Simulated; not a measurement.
Born–Oppenheimer molecular dynamics of a periodic cell of 19 atoms, Mg5Te2O12 (host Mg3TeO6, host structure R-3, one Mg atom removed), cell charge -2. It starts from an unrelaxed structure (largest force component 1.80 eV/Å).

These are results of DFT PBE, scalar-relativistic, plane waves, PAW, not measurements. Settings: accuracy low, cutoff 420 eV, k mesh 2x2x2, fermi-dirac smearing 0.05 eV, no spin polarisation.

```
ensemble        : NVT, Langevin thermostat
time step       : 1 fs
steps asked     : 60
set temperature : 900 K
friction        : 0.01 /fs
seed            : 171865
```

First frame:

```xyz
19
Lattice="4.2945 2.4794 3.4410 -4.2945 2.4794 3.4410 0.0000 -4.9588 3.4410" Properties=species:S:1:pos:R:3
Mg -1.311 1.675 2.975
Mg 2.106 0.298 2.975
Mg 0.795 1.973 7.348
Mg 1.311 -1.675 7.348
Mg -0.795 -1.973 2.975
Te 0.000 0.000 0.000
Te 0.000 0.000 5.162
O -0.581 -1.382 6.353
O 1.487 0.188 6.353
O -0.906 1.194 6.353
O 0.581 1.382 3.970
O -1.487 -0.188 3.970
O 0.906 -1.194 3.970
O 3.680 0.980 4.465
O -2.688 2.697 4.465
O 0.992 3.677 5.858
O 2.688 -2.697 5.858
O -3.680 -0.980 5.858
O -0.992 -3.677 4.465
```

(1) What does the run give?

(2) What happens to the structure?

(3) How do temperature and energy run in time?

## Answers

(1) The run went to its last step.

```yaml
steps_done: 60
time_covered: 60 fs
mean_temperature_over_the_second_half: 701 K
spread_of_the_potential_energy_over_the_second_half: 14.4 meV per atom
mean_potential_energy_of_the_second_half_above_the_start: 52.5 meV per atom
```

The mean temperature of the second half is 22 % below the set value. A run of 0.06 ps of so small a system gives no equilibrium averages. Limits of this set-up: low accuracy level, charged cell in a uniform background, uncorrected.

(2) Mean squared displacements from the first frame to the last, about the centre of mass: Mg 0.05 Å², Te 0.02 Å², O 0.06 Å². The details hang on the random start.

(3) 
| time (fs) | T (K) | potential energy less start (eV) |
| --- | --- | --- |
| 0.0 | 853 | 0.000 |
| 2.0 | 881 | -0.041 |
| 4.0 | 856 | 0.023 |
| 6.0 | 860 | 0.181 |
| 8.0 | 859 | 0.440 |
| 10.0 | 733 | 0.730 |
| 12.0 | 689 | 0.984 |
| 14.0 | 606 | 1.154 |
| 16.0 | 626 | 1.235 |
| 18.0 | 628 | 1.230 |
| 20.0 | 627 | 1.195 |
| 22.0 | 660 | 1.127 |
| 24.0 | 683 | 1.054 |
| 26.0 | 736 | 1.016 |
| 28.0 | 769 | 1.005 |
| 30.0 | 695 | 1.001 |
| 32.0 | 776 | 0.954 |
| 34.0 | 749 | 0.857 |
| 36.0 | 789 | 0.750 |
| 38.0 | 834 | 0.658 |
| 40.0 | 863 | 0.607 |
| 42.0 | 960 | 0.619 |
| 44.0 | 855 | 0.735 |
| 46.0 | 713 | 0.912 |
| 48.0 | 710 | 1.086 |
| 50.0 | 625 | 1.210 |
| 52.0 | 532 | 1.306 |
| 54.0 | 536 | 1.356 |
| 56.0 | 492 | 1.357 |
| 58.0 | 501 | 1.335 |
| 60.0 | 540 | 1.291 |

Run time: 7.8 min on 1 CPU thread of a shared host.
